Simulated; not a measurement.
# Ge4MoW: what a guessed cell relaxes into, part 2 of 4

Where does this trial cell of Ge4MoW go when cell and atoms are let free?

DFT PBE, scalar-relativistic, plane waves, PAW. Earlier steps stand in the parts before.

### 3 Coarse relaxation

The input, input.yaml:

```yaml
crystal:
  lattice:
    - [2.52577801, -4.40688857, 0.0]
    - [2.52577801, 4.40688857, 0.0]
    - [0.0, 0.0, 5.05155602]
  atoms:
    - { symbol: Ge, position: [0.33329999, 0.66670001, 0.0] }
    - { symbol: Ge, position: [0.83329999, 0.16670001, 0.5] }
    - { symbol: Ge, position: [0.66670001, 0.33329999, 0.0] }
    - { symbol: Ge, position: [0.16670001, 0.83329999, 0.5] }
    - { symbol: Mo, position: [0.0, 0.0, 0.0] }
    - { symbol: W, position: [0.5, 0.5, 0.5] }
basis:
  ecutwfc: 420
kpoints:
  mp_grid: { grid: [4, 4, 4] }
hamiltonian:
  xc: pbe
scf:
  occupations: { method: gaussian, width: 0.1 }
  lower_state_search: "off"
output:
  forces: true
  stress: true
  eigenvalues: true
relax:
  adjacent_minimum: "off"
  f_tol: 0.04
  max_steps: 70
  cell: { stress_tol: 0.4 }
```

The run is started by

```
> dft run input.yaml --threads 1 --pin off --max-ram 2560MiB --backend cpu --events-out ev --progress --plain --runs-dir out
```

The log of the run:

```text
Warning: RAYON_NUM_THREADS=1 ignored (pool sized by the plan → 1); use --threads N
Engine: dft, x86_64-unknown-linux-gnu
Pseudopotentials: kind: paw
Pseudopotential: Ge, paw, valence charge 14, recommended cutoff 420 eV (normal), Ge.paw
Pseudopotential: Mo, paw, valence charge 14, recommended cutoff 420 eV (normal), Mo.paw
Pseudopotential: W, paw, valence charge 14, recommended cutoff 420 eV (normal), W.paw
Functional definition: PBE
  parameter kappa = 0.804
  parameter beta = 0.06672455060314922
  exchange = pbe_x(kappa = kappa, mu = beta*pi^2/3)
  correlation = pbe_c(beta = beta)
Crystal: 6 atoms, lattice volume = 112.456 Å³
Basis set: ecut = 420 eV, 2183 PW (Γ), exchange–correlation on 72×72×72 points (8 copies of the dense FFT grid, shifted against one another)
Bands: 51, of which v1, the nominal top of the filled ones, is band 42 counted from 1 (41 counted from 0)
Symmetry: 8 space group operations
Space group: Cmmm (ITA 65), of the structure as read, at distance tolerance 4.8e-5 Å
k-points: 21 of 64
Non-local potential: Ge, projectors of the file, l = 0: 2, l = 1: 2, l = 2: 3, l = 3: 1
Non-local potential: Mo, projectors of the file, l = 0: 3, l = 1: 2, l = 2: 2, l = 3: 1
Non-local potential: W, projectors of the file, l = 0: 3, l = 1: 2, l = 2: 2, l = 3: 1
PAW form: soft (Blöchl's): semilocal exchange-correlation on the pseudo side does not see the compensation charge
PAW one-centre angular grid: Ge, 590 points (default); XC on 64 Gauss nodes
PAW one-centre angular grid: Mo, 590 points (default); XC on 64 Gauss nodes
PAW one-centre angular grid: W, 590 points (default); XC on 64 Gauss nodes
Initial density: superposition of atomic densities (neutral atoms: chi_scale 0, normalization atom), corrected by the library's trained network
Initial wavefunctions: pseudopotential atomic-orbital guess
Functional: x = pbe(κ = 0.804, μ = 0.2195149727645171), c = pbe(β = 0.06672455060314922)
SCF iter   1: F=—  HF=-32519.351618 eV  |F-HF|=—  |Δ(HF+E_count)|=         —  Δρ=2.82e-3  dr2=1.11e-2  ethr=1.77e-3  ⟨swp⟩=6.0  Hψ=4287  notcnv=0
preconditioner: auto → Kerker (q_TF=auto, 2.599 Å⁻¹)  [metal: Δε(μ)=0.015 eV  Ē_g=18.363 eV  σ=0.100 eV  W_gap=0.09  n_scr=28 (ndim 8)  ℏωp=28.9 eV  f_vac=0.000  D(μ)=2.85/eV (n_scr^D=20)]
SCF iter   2: F=—  HF=-32519.352119 eV  |F-HF|=—  |Δ(HF+E_count)|=   5.00e-4  Δρ=1.60e-3  dr2=3.87e-3  ethr=1.32e-5  ⟨swp⟩=1.1  Hψ=1241  notcnv=0
SCF iter   3: F=—  HF=-32519.352316 eV  |F-HF|=—  |Δ(HF+E_count)|=   1.97e-4  Δρ=2.43e-4  dr2=1.07e-4  ethr=4.61e-6  ⟨swp⟩=2.0  Hψ=1201  notcnv=0
SCF iter   4: F=—  HF=-32519.352300 eV  |F-HF|=—  |Δ(HF+E_count)|=   1.57e-5  Δρ=9.40e-5  dr2=1.22e-5  ethr=1.28e-7  ⟨swp⟩=2.0  Hψ=1724  notcnv=0
SCF iter   5: F=—  HF=-32519.352323 eV  |F-HF|=—  |Δ(HF+E_count)|=   2.28e-5  Δρ=3.68e-5  dr2=1.81e-6  ethr=1.45e-8  ⟨swp⟩=2.0  Hψ=1712  notcnv=0
SCF iter   6: F=—  HF=-32519.352323 eV  |F-HF|=—  |Δ(HF+E_count)|=   2.92e-7  Δρ=1.25e-5  dr2=1.82e-7  ethr=2.15e-9  ⟨swp⟩=2.0  Hψ=1727  notcnv=0
SCF iter   7: F=-32519.352323 eV  HF=-32519.352323 eV  |F-HF|=1.68e-9  |Δ(HF+E_count)|=   3.04e-8  Δρ=2.33e-6  dr2=6.76e-9  ethr=1.19e-10  ⟨swp⟩=7.4  Hψ=3755  notcnv=0
SCF 1 converged in 7 iterations: F = -32519.352323 eV  dr2 = 6.76e-9
relax step   1: F+E_penalty+E_count = -32519.35232260 eV  Δ(F+E_penalty+E_count) = +0.000e0 eV  max|allowed force component| = 7.879e-1 eV/Å  Δτ_max = 0.0000 Å  P = -21.018 GPa  Ω = 112.456 Å³  (7 SCF iters, dr2 threshold 1.00e-7 eV, accepted)
Crystal: 6 atoms, lattice volume = 97.472 Å³
Basis set: ecut = 420 eV, 1863 PW (Γ), exchange–correlation on 72×72×72 points (8 copies of the dense FFT grid, shifted against one another)
Initial density: handed on by an earlier stage of this run
Initial wavefunctions: those handed on with the density
iter 1 solved again at ethr=1.46e-4 eV; its pass at ethr=3.10e-3 eV (dr2=1.23e-1 eV) is discarded
SCF iter   1: F=—  HF=-32520.910141 eV  |F-HF|=—  |Δ(HF+E_count)|=         —  Δρ=9.59e-3  dr2=1.22e-1  ethr=1.46e-4  ⟨swp⟩=1.0  Hψ=4609  notcnv=0
preconditioner: auto → Kerker (q_TF=auto, 2.661 Å⁻¹)  [metal: Δε(μ)=0.125 eV  Ē_g=19.034 eV  σ=0.100 eV  W_gap=0.49  n_scr=28 (ndim 8)  ℏωp=31.0 eV  f_vac=0.000  D(μ)=1.18/eV (n_scr^D=2)]
SCF iter   2: F=—  HF=-32520.903050 eV  |F-HF|=—  |Δ(HF+E_count)|=   7.09e-3  Δρ=5.50e-3  dr2=4.09e-2  ethr=1.46e-4  ⟨swp⟩=1.0  Hψ=1071  notcnv=0
SCF iter   3: F=—  HF=-32520.900110 eV  |F-HF|=—  |Δ(HF+E_count)|=   2.94e-3  Δρ=6.65e-4  dr2=4.09e-4  ethr=4.87e-5  ⟨swp⟩=1.9  Hψ=1123  notcnv=0
SCF iter   4: F=—  HF=-32520.900119 eV  |F-HF|=—  |Δ(HF+E_count)|=   9.34e-6  Δρ=1.54e-4  dr2=2.38e-5  ethr=4.87e-7  ⟨swp⟩=2.0  Hψ=1770  notcnv=0
SCF iter   5: F=—  HF=-32520.900102 eV  |F-HF|=—  |Δ(HF+E_count)|=   1.71e-5  Δρ=8.11e-5  dr2=7.23e-6  ethr=2.83e-8  ⟨swp⟩=2.0  Hψ=1773  notcnv=0
SCF iter   6: F=—  HF=-32520.900101 eV  |F-HF|=—  |Δ(HF+E_count)|=   1.50e-6  Δρ=2.68e-5  dr2=1.35e-6  ethr=8.61e-9  ⟨swp⟩=2.0  Hψ=1742  notcnv=0
SCF iter   7: F=-32520.900101 eV  HF=-32520.900101 eV  |F-HF|=3.29e-8  |Δ(HF+E_count)|=   1.69e-7  Δρ=6.02e-6  dr2=5.94e-8  ethr=7.14e-10  ⟨swp⟩=5.1  Hψ=3604  notcnv=0
SCF 2 converged in 7 iterations: F = -32520.900101 eV  dr2 = 5.94e-8
relax step   2: F+E_penalty+E_count = -32520.90010061 eV  Δ(F+E_penalty+E_count) = -1.548e0 eV  max|allowed force component| = 7.411e-2 eV/Å  Δτ_max = 0.0530 Å  P = -7.781 GPa  Ω = 97.472 Å³  energy of the carried Pulay correction = +3.803e-3 eV  (7 SCF iters, dr2 threshold 6.00e-7 eV, accepted)
Crystal: 6 atoms, lattice volume = 89.561 Å³
Basis set: ecut = 420 eV, 1729 PW (Γ), exchange–correlation on 72×72×72 points (8 copies of the dense FFT grid, shifted against one another)
iter 1 solved again at ethr=5.08e-5 eV; its pass at ethr=3.10e-3 eV (dr2=4.26e-2 eV) is discarded
SCF iter   1: F=—  HF=-32520.977421 eV  |F-HF|=—  |Δ(HF+E_count)|=         —  Δρ=5.24e-3  dr2=4.29e-2  ethr=5.08e-5  ⟨swp⟩=1.0  Hψ=4642  notcnv=0
preconditioner: auto → Kerker (q_TF=auto, 2.699 Å⁻¹)  [metal: Δε(μ)=0.142 eV  Ē_g=19.496 eV  σ=0.100 eV  W_gap=0.48  n_scr=24 (ndim 8)  ℏωp=32.4 eV  f_vac=0.000  D(μ)=0.95/eV (n_scr^D=2)]
SCF iter   2: F=—  HF=-32520.974891 eV  |F-HF|=—  |Δ(HF+E_count)|=   2.53e-3  Δρ=3.11e-3  dr2=1.55e-2  ethr=5.08e-5  ⟨swp⟩=1.0  Hψ=1071  notcnv=0
SCF iter   3: F=—  HF=-32520.973156 eV  |F-HF|=—  |Δ(HF+E_count)|=   1.74e-3  Δρ=3.62e-4  dr2=1.67e-4  ethr=1.85e-5  ⟨swp⟩=2.0  Hψ=1214  notcnv=0
SCF iter   4: F=—  HF=-32520.973085 eV  |F-HF|=—  |Δ(HF+E_count)|=   7.06e-5  Δρ=9.95e-5  dr2=9.72e-6  ethr=1.99e-7  ⟨swp⟩=2.3  Hψ=1782  notcnv=0
SCF iter   5: F=—  HF=-32520.973081 eV  |F-HF|=—  |Δ(HF+E_count)|=   4.49e-6  Δρ=4.56e-5  dr2=1.90e-6  ethr=1.16e-8  ⟨swp⟩=2.0  Hψ=1780  notcnv=0
SCF iter   6: F=-32520.973080 eV  HF=-32520.973080 eV  |F-HF|=1.81e-7  |Δ(HF+E_count)|=   1.10e-6  Δρ=1.56e-5  dr2=3.23e-7  ethr=7.14e-10  ⟨swp⟩=5.8  Hψ=3887  notcnv=0
SCF 3 converged in 6 iterations: F = -32520.973080 eV  dr2 = 3.23e-7
relax step   3: F+E_penalty+E_count = -32520.97307953 eV  Δ(F+E_penalty+E_count) = -7.298e-2 eV  max|allowed force component| = 2.329e-2 eV/Å  Δτ_max = 0.0155 Å  P = +5.610 GPa  Ω = 89.561 Å³  energy of the carried Pulay correction = +6.039e-3 eV  (6 SCF iters, dr2 threshold 6.00e-7 eV, accepted)
Crystal: 6 atoms, lattice volume = 92.610 Å³
Basis set: ecut = 420 eV, 1797 PW (Γ), exchange–correlation on 72×72×72 points (8 copies of the dense FFT grid, shifted against one another)
iter 1 solved again at ethr=1.45e-5 eV; its pass at ethr=3.10e-3 eV (dr2=1.22e-2 eV) is discarded
SCF iter   1: F=—  HF=-32521.038376 eV  |F-HF|=—  |Δ(HF+E_count)|=         —  Δρ=2.69e-3  dr2=1.24e-2  ethr=1.45e-5  ⟨swp⟩=1.2  Hψ=4900  notcnv=0
preconditioner: auto → Kerker (q_TF=auto, 2.684 Å⁻¹)  [metal: Δε(μ)=0.012 eV  Ē_g=19.359 eV  σ=0.100 eV  W_gap=0.06  n_scr=28 (ndim 8)  ℏωp=31.8 eV  f_vac=0.000  D(μ)=0.86/eV (n_scr^D=0)]
SCF iter   2: F=—  HF=-32521.037086 eV  |F-HF|=—  |Δ(HF+E_count)|=   1.29e-3  Δρ=1.59e-3  dr2=4.72e-3  ethr=1.45e-5  ⟨swp⟩=1.0  Hψ=1072  notcnv=0
SCF iter   3: F=—  HF=-32521.036154 eV  |F-HF|=—  |Δ(HF+E_count)|=   9.32e-4  Δρ=2.27e-4  dr2=7.95e-5  ethr=5.62e-6  ⟨swp⟩=2.0  Hψ=1293  notcnv=0
SCF iter   4: F=—  HF=-32521.036099 eV  |F-HF|=—  |Δ(HF+E_count)|=   5.46e-5  Δρ=6.28e-5  dr2=4.06e-6  ethr=9.46e-8  ⟨swp⟩=2.7  Hψ=1880  notcnv=0
SCF iter   5: F=—  HF=-32521.036097 eV  |F-HF|=—  |Δ(HF+E_count)|=   2.09e-6  Δρ=2.77e-5  dr2=7.13e-7  ethr=4.83e-9  ⟨swp⟩=2.0  Hψ=1781  notcnv=0
SCF iter   6: F=-32521.036097 eV  HF=-32521.036097 eV  |F-HF|=5.05e-8  |Δ(HF+E_count)|=   4.05e-7  Δρ=8.95e-6  dr2=9.91e-8  ethr=7.14e-10  ⟨swp⟩=5.2  Hψ=3685  notcnv=0
SCF 4 converged in 6 iterations: F = -32521.036097 eV  dr2 = 9.91e-8
relax step   4: F+E_penalty+E_count = -32521.03609693 eV  Δ(F+E_penalty+E_count) = -6.302e-2 eV  max|allowed force component| = 2.711e-2 eV/Å  Δτ_max = 0.0036 Å  P = -0.347 GPa  Ω = 92.610 Å³  energy of the carried Pulay correction = +5.157e-3 eV  (6 SCF iters, dr2 threshold 6.00e-7 eV, accepted)
Crystal: 6 atoms, lattice volume = 92.412 Å³
Basis set: ecut = 420 eV, 1789 PW (Γ), exchange–correlation on 72×72×72 points (8 copies of the dense FFT grid, shifted against one another)
iter 1 solved again at ethr=1.64e-7 eV; its pass at ethr=3.10e-3 eV (dr2=1.37e-4 eV) is discarded
SCF iter   1: F=—  HF=-32521.037561 eV  |F-HF|=—  |Δ(HF+E_count)|=         —  Δρ=4.64e-4  dr2=2.33e-4  ethr=1.64e-7  ⟨swp⟩=3.0  Hψ=4686  notcnv=0
preconditioner: auto → Kerker (q_TF=auto, 2.685 Å⁻¹)  [metal: Δε(μ)=0.171 eV  Ē_g=19.350 eV  σ=0.100 eV  W_gap=0.49  n_scr=28 (ndim 8)  ℏωp=31.9 eV  f_vac=0.000  D(μ)=0.88/eV (n_scr^D=0)]
SCF iter   2: F=—  HF=-32521.037475 eV  |F-HF|=—  |Δ(HF+E_count)|=   8.60e-5  Δρ=2.66e-4  dr2=9.31e-5  ethr=1.64e-7  ⟨swp⟩=1.3  Hψ=1078  notcnv=0
SCF iter   3: F=—  HF=-32521.037444 eV  |F-HF|=—  |Δ(HF+E_count)|=   3.07e-5  Δρ=4.06e-5  dr2=2.68e-6  ethr=1.11e-7  ⟨swp⟩=2.0  Hψ=1323  notcnv=0
iter 4 did not close the SCF: its close was put off for the readings that it lacked (scf_convergence_deferred on its scf_iter line)
SCF iter   4: F=-32521.037443 eV  HF=-32521.037443 eV  |F-HF|=1.26e-7  |Δ(HF+E_count)|=   8.84e-7  Δρ=1.04e-5  dr2=8.60e-8  ethr=3.19e-9  ⟨swp⟩=3.0  Hψ=1948  notcnv=0
iter 5 did not close the SCF: its close was put off for the readings that it lacked (scf_convergence_deferred on its scf_iter line)
SCF iter   5: F=-32521.037443 eV  HF=-32521.037443 eV  |F-HF|=3.27e-8  |Δ(HF+E_count)|=   3.23e-8  Δρ=4.61e-6  dr2=1.55e-8  ethr=1.02e-10  ⟨swp⟩=2.0  Hψ=1778  notcnv=0
SCF iter   6: F=-32521.037443 eV  HF=-32521.037443 eV  |F-HF|=1.51e-9  |Δ(HF+E_count)|=   1.26e-8  Δρ=1.52e-6  dr2=2.27e-9  ethr=1.84e-11  ⟨swp⟩=1.5  Hψ=2905  notcnv=0
SCF 5 converged in 6 iterations: F = -32521.037443 eV  dr2 = 2.27e-9
relax step   5: F+E_penalty+E_count = -32521.03744300 eV  Δ(F+E_penalty+E_count) = -1.346e-3 eV  max|allowed force component| = 6.519e-3 eV/Å  Δτ_max = 0.0013 Å  P = -0.042 GPa  Ω = 92.412 Å³  energy of the carried Pulay correction = +5.213e-3 eV  (6 SCF iters, dr2 threshold 6.00e-7 eV, accepted)
Basis set: ecut = 420 eV, 1789 PW (Γ), exchange–correlation on 64×64×64 points (8 copies of the dense FFT grid, shifted against one another)
Initial wavefunctions: pseudopotential atomic-orbital guess (no wavefunctions were taken with the density)
iter 1 solved again at ethr=1.80e-8 eV; its pass at ethr=3.10e-3 eV (dr2=1.52e-5 eV) is discarded
SCF iter   1: F=—  HF=-32521.032443 eV  |F-HF|=—  |Δ(HF+E_count)|=         —  Δρ=2.41e-4  dr2=8.14e-6  ethr=1.80e-8  ⟨swp⟩=3.2  Hψ=6963  notcnv=0
preconditioner: auto → Kerker (q_TF=auto, 2.685 Å⁻¹)  [metal: Δε(μ)=0.170 eV  Ē_g=19.351 eV  σ=0.100 eV  W_gap=0.49  n_scr=28 (ndim 8)  ℏωp=31.9 eV  f_vac=0.000  D(μ)=0.89/eV (n_scr^D=0)]
SCF iter   2: F=—  HF=-32521.032502 eV  |F-HF|=—  |Δ(HF+E_count)|=   5.86e-5  Δρ=1.62e-4  dr2=7.26e-6  ethr=9.69e-9  ⟨swp⟩=2.0  Hψ=1741  notcnv=0
SCF iter   3: F=—  HF=-32521.032505 eV  |F-HF|=—  |Δ(HF+E_count)|=   2.71e-6  Δρ=6.01e-5  dr2=1.14e-6  ethr=8.64e-9  ⟨swp⟩=2.4  Hψ=1960  notcnv=0
SCF iter   4: F=—  HF=-32521.032504 eV  |F-HF|=—  |Δ(HF+E_count)|=   3.53e-7  Δρ=8.74e-6  dr2=4.26e-8  ethr=1.36e-9  ⟨swp⟩=3.0  Hψ=2078  notcnv=0
iter 5 did not close the SCF: its close was put off for the readings that it lacked (scf_convergence_deferred on its scf_iter line)
SCF iter   5: F=-32521.032504 eV  HF=-32521.032504 eV  |F-HF|=5.31e-10  |Δ(HF+E_count)|=   2.12e-8  Δρ=1.18e-6  dr2=1.05e-9  ethr=5.07e-11  ⟨swp⟩=2.0  Hψ=1780  notcnv=0
SCF iter   6: F=-32521.032504 eV  HF=-32521.032504 eV  |F-HF|=3.27e-11  |Δ(HF+E_count)|=  9.82e-11  Δρ=2.31e-7  dr2=5.35e-11  ethr=1.25e-12  ⟨swp⟩=2.1  Hψ=3677  notcnv=0
SCF 6 converged in 6 iterations: F = -32521.032504 eV  dr2 = 5.35e-11
relax step   6: F+E_penalty+E_count = -32521.03250422 eV  Δ(F+E_penalty+E_count) = +4.939e-3 eV  max|allowed force component| = 6.409e-3 eV/Å  Δτ_max = 0.0000 Å  P = -0.051 GPa  Ω = 92.412 Å³  stress off target by 1.22e-1 GPa  SCF on the basis re-selected at this cell (its energy is not comparable with the rows above)  (6 SCF iters)
basis re-selected at this cell: Δ(F+E_penalty+E_count) = +4.939e-3 eV, ΔP = -0.010 GPa vs the last step (what re-selecting the basis moved, of the pressure what is left beyond the Pulay correction that the steps carried, after the strain that the cell walked since its last selection, with what the two solves' SCF thresholds leave and, on support functions, any second-order correction that the steps lacked; it is no measure of the basis error at this ecutwfc). The dense FFT grid was sized anew with the basis: this SCF ran on 32×32×32 points, the steps before it on 36×36×36, so part of this shift can come from that change (see relax.cell in the input reference). This SCF's stress stands 1.22e-1 GPa from its target on what of the cell is left free (relax.cell.stress_tol is 4.00e-1 GPa) and its largest allowed force component is 6.41e-3 eV/Å (relax.f_tol is 4.00e-2 eV/Å): within both
SCF converged after 6 iterations
Free energy (F): -32521.032504 eV
Harris-Foulkes:  -32521.032504 eV  (|F-HF|=3.27e-11)
Internal energy: -32521.028078 eV  (E = F + TS)
E sigma→0 (E₀):  -32521.030291 eV
Entropy (-TS):   -0.004426 eV (-0.738 meV/atom)
Fermi energy:    16.878077 eV
--- Per-component energies (eV) ---
  E_band       = -405.676986
  E_kinetic    = 1343.465290
  E_local      = -9227.271204  (includes V_loc(G=0)·N_el)
  E_nonlocal   = 1820.284709
  E_hartree    = 3956.378185
  E_xc         = -756.351152
  E_vxc        = -731.564031  (∫ρ·V_xc dr)
  E_paw        = -19845.293289  (= ΣΔE_a)
  E_vpaw       = -1523.349706  (= ΣTr[D̂ρ^β])
  E_aug_tail   = 0.001335  (compensation charges beyond the density's cutoff)
  E_ewald      = -9812.241952
  E_smearing   = -0.004426  (= −TS)
  E_closure    = 0.000000  (closes the sum)
  Σ components = -32521.032504   (vs F -32521.032504, Δ=0.00e0)
--- Forces (eV/Å), atoms counted from 1 ---
  atom   1  Ge     0.00000000    -0.00640878     0.00000000
  atom   2  Ge     0.00000000    -0.00499654     0.00000000
  atom   3  Ge     0.00000000     0.00640878     0.00000000
  atom   4  Ge     0.00000000     0.00499654     0.00000000
  atom   5  Mo     0.00000000     0.00000000     0.00000000
  atom   6  W      0.00000000     0.00000000     0.00000000
  max |Σ_I F_I| component: 1.26e-29 eV/Å
--- Stress (GPa, compression-positive) ---
        0.015730       0.000000       0.000000
        0.000000      -0.121658       0.000000
        0.000000       0.000000      -0.048455
  P = ⅓ Tr σ = -0.0515 GPa (-0.515 kbar)
--- Band table (eV; the first three rows and the last of 21) ---
  k-point 0: bands = ["-57.0212", "-43.9774", "-21.3241", "-21.3191", "-21.2658", "-18.1342", "-18.1238", "-18.0710", "-7.7870", "-7.7777", "-7.7625", "-7.7624", "-7.7446", "-7.7415", "-7.7249", "-7.7216", "-7.7206", "-7.7181", "-7.6943", "-7.6840", "-7.6822", "-7.6817", "-7.6749", "-7.6651", "-7.6626", "-7.6444", "-7.6420", "-7.6344", "3.3437", "7.4014", "10.6205", "10.9489", "10.9580", "11.6605", "12.0853", "12.8342", "14.2128", "14.3014", "14.6125", "14.6316", "15.6976", "17.4501", "19.0398", "19.0676", "19.4407", "19.7648", "20.3228", "20.3823", "20.4007", "20.4767", "21.3402"]
  k-point 1: bands = ["-57.0212", "-43.9773", "-21.3251", "-21.3186", "-21.2654", "-18.1372", "-18.1246", "-18.0705", "-7.8059", "-7.7757", "-7.7537", "-7.7522", "-7.7436", "-7.7423", "-7.7311", "-7.7270", "-7.7197", "-7.7119", "-7.6912", "-7.6886", "-7.6858", "-7.6847", "-7.6753", "-7.6667", "-7.6597", "-7.6588", "-7.6346", "-7.6241", "3.7902", "6.6448", "10.6444", "11.1706", "11.3327", "11.3395", "11.4964", "13.8061", "14.1973", "14.3901", "14.5283", "15.3154", "15.4877", "15.9794", "18.3970", "19.2997", "19.5278", "19.8716", "19.9542", "20.3184", "20.3622", "20.5453", "20.9129"]
  k-point 2: bands = ["-57.0212", "-43.9773", "-21.3261", "-21.3181", "-21.2650", "-18.1402", "-18.1254", "-18.0699", "-7.8020", "-7.7981", "-7.7448", "-7.7435", "-7.7433", "-7.7401", "-7.7363", "-7.7344", "-7.7059", "-7.7003", "-7.6981", "-7.6968", "-7.6930", "-7.6924", "-7.6746", "-7.6684", "-7.6604", "-7.6571", "-7.6252", "-7.6235", "4.9265", "5.1545", "10.8390", "10.9004", "11.7030", "11.8246", "12.3237", "12.4521", "14.2387", "14.4484", "14.6785", "14.7801", "15.2996", "15.4727", "18.6774", "19.1856", "20.0236", "20.0570", "20.1589", "20.3326", "20.5999", "20.6193", "20.7210"]
  k-point 20: bands = ["-57.0212", "-43.9772", "-21.3258", "-21.3184", "-21.2684", "-18.1398", "-18.1256", "-18.0747", "-7.8006", "-7.7903", "-7.7798", "-7.7757", "-7.7733", "-7.7694", "-7.7627", "-7.7554", "-7.7179", "-7.7104", "-7.6788", "-7.6731", "-7.6722", "-7.6661", "-7.6547", "-7.6489", "-7.6338", "-7.6326", "-7.6321", "-7.6252", "6.5037", "6.5445", "7.5244", "7.6940", "11.8763", "12.5357", "12.6205", "12.6996", "15.2058", "15.2192", "15.2473", "15.2923", "16.2836", "16.4621", "17.2637", "17.5570", "18.1140", "18.5164", "18.6826", "18.7183", "22.5608", "22.6578", "23.4463"]
--- Relaxed structure (5 steps of the walk, 5 accepted, 1 SCFs on fresh bases) ---
  F+E_penalty+E_count = -32521.03250422 eV   max|allowed force component| = 6.409e-3 eV/Å   (the final SCF, on the basis selected at the relaxed cell)
  cell:  # Å, volume = 92.4117 Å³
    - [2.3588448637044723, -4.143562601329995, 0.0]
    - [2.3588448637044723, 4.143562601329995, 0.0]
    - [0.0, 0.0, 4.7274150996003215]
  atoms:
    - { symbol: Ge, position: [0.3375722537496212, 0.6624277462503788, 0.0] }
    - { symbol: Ge, position: [0.8379699475288434, 0.1620300524711566, 0.5] }
    - { symbol: Ge, position: [0.6624277462503788, 0.3375722537496212, 0.0] }
    - { symbol: Ge, position: [0.1620300524711566, 0.8379699475288434, 0.5] }
    - { symbol: Mo, position: [-1.6606647860572421e-19, 1.6606647860572421e-19, 0.0] }
    - { symbol: W, position: [0.5, 0.5, 0.5] }
```

Run time: 65 s. Hardware: 1 thread of Intel Xeon at 2.70GHz, shared host; peak memory 0.48 GiB.

The steps of the relaxation:

| step | energy from step 1 (eV/cell) | largest force component (eV/Å) | pressure (GPa) | volume (Å³) |
| --- | --- | --- | --- | --- |
| 1 | 0.0000 | 0.7879 | -21.02 | 112.46 |
| 2 | -1.5478 | 0.0741 | -7.78 | 97.47 |
| 3 | -1.6208 | 0.0233 | 5.61 | 89.56 |
| 4 | -1.6838 | 0.0271 | -0.35 | 92.61 |
| 5 | -1.6851 | 0.0065 | -0.04 | 92.41 |
| 6 | -1.6802 | 0.0064 | -0.05 | 92.41 |

Step 1 is the start. Step 6 repeats the geometry before it on a plane-wave basis chosen anew for that cell, so its energy need not be comparable with the rows above.

Lengths and angles in the start's conventional setting:

|  | before | after | change |
| --- | --- | --- | --- |
| a (Å) | 5.052 | 4.718 | -6.6 % |
| b (Å) | 8.814 | 8.287 | -6.0 % |
| c (Å) | 5.052 | 4.727 | -6.4 % |
| volume (Å³/atom) | 18.74 | 15.40 | -17.8 % |
| shortest distance (Å) | 2.922 | 2.686 | -8.1 % |
| space group (0.01 Å) | Cmmm | Cmmm | same |

The run keeps the 8 symmetry operations of the start, so it could not have lowered the symmetry.

(Continued in part 3 of 4.)
